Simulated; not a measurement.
# CH₆SeSi with the probe Li+: a probe moved round a molecule

Computed with an electronic-structure code. Level: RKS SPW92 (LDA)/def2-TZVP.

## (1) The system as given

SMILES `C[Se][SiH3]`, 9 atoms, charge 0, spin multiplicity 1.

Atoms are counted from 1 here; the program's logs count them from 0.

Bond lengths: C1–Se2 1.978 Å, C1–H4 1.106 Å, C1–H5 1.106 Å, C1–H6 1.106 Å, Se2–Si3 2.292 Å, Si3–H7 1.502 Å, Si3–H8 1.507 Å, Si3–H9 1.507 Å. Angles: Se2–C1–H4 110.7°, Se2–C1–H5 106.2°, Se2–C1–H6 110.7°, H4–C1–H5 109.3°, H4–C1–H6 110.5°, H5–C1–H6 109.3°, C1–Se2–Si3 96.6°, Se2–Si3–H7 106.0°, Se2–Si3–H8 111.7°, Se2–Si3–H9 111.7°, H7–Si3–H8 109.8°, H7–Si3–H9 109.8°, H8–Si3–H9 107.9°.

As a file:

```
C    -0.6733    0.9954   -1.0795
Se    1.1912    0.4437   -0.7158
Si    0.7132   -0.9666    1.0261
H    -1.2880    0.1254   -1.3764
H    -0.6251    1.7124   -1.9197
H    -1.1126    1.4967   -0.1970
H     2.0311   -1.5279    1.4785
H    -0.1992   -2.0876    0.6000
H     0.0512   -0.2377    2.1667
```

This geometry comes from a loose relaxation at PBE in a small basis, which is not shown.

## (4) Plan of the scan

The probe is moved over the molecule's main plane (x and y are the axes of that plane, centred on the molecule).

The axes are (1) x of the probe's Li atom: 13 values from −5.58 Å; (2) y of the probe's Li atom: 11 values from −4.65 Å.

Nothing else is relaxed (molecule and probe rigid). Energies count from molecule and probe far apart, each relaxed in its own basis (no counterpoise correction). Points are written as (first, second).

The probe Li+ moves over a plane: the molecule's main plane. The molecule is turned into the frame of its main axes, as the inputs below show.

(The set-up runs are not shown.)

## (5) Point (−3.72 Å, 2.79 Å)

The input, input.yaml:

```yaml
crystal:
  periodic: [false, false, false]
  atoms:
    - { symbol: C, position_ang: [1.454202, -0.550331, 0.0] }
    - { symbol: Se, position_ang: [0.188817, 0.930487, 0.0] }
    - { symbol: Si, position_ang: [-1.643019, -0.380155, 0.0] }
    - { symbol: H, position_ang: [1.32532, -1.162533, 0.902881] }
    - { symbol: H, position_ang: [2.459178, -0.107257, -0.00045] }
    - { symbol: H, position_ang: [1.324753, -1.163102, -0.902413] }
    - { symbol: H, position_ang: [-2.825913, 0.53143, -9.7e-05] }
    - { symbol: H, position_ang: [-1.670155, -1.259865, 1.212283] }
    - { symbol: H, position_ang: [-1.670034, -1.259777, -1.212346] }
    - { symbol: Li, position_ang: [-3.72, 2.79, 0.0] }
total_charge: 1
basis:
  gaussian: { orbitals: def2-TZVP }
hamiltonian:
  xc: lda
output:
  forces: true
```

Started as:

```console
$ dft run input.yaml --threads 1 --pin off --max-ram 2560MiB --backend cpu --events-out ev --progress --plain --runs-dir out
```

What time and memory should one allow on 1 thread of Arm Neoverse V2, shared host?

About 3.6 s, with a peak of 0.19 GiB.
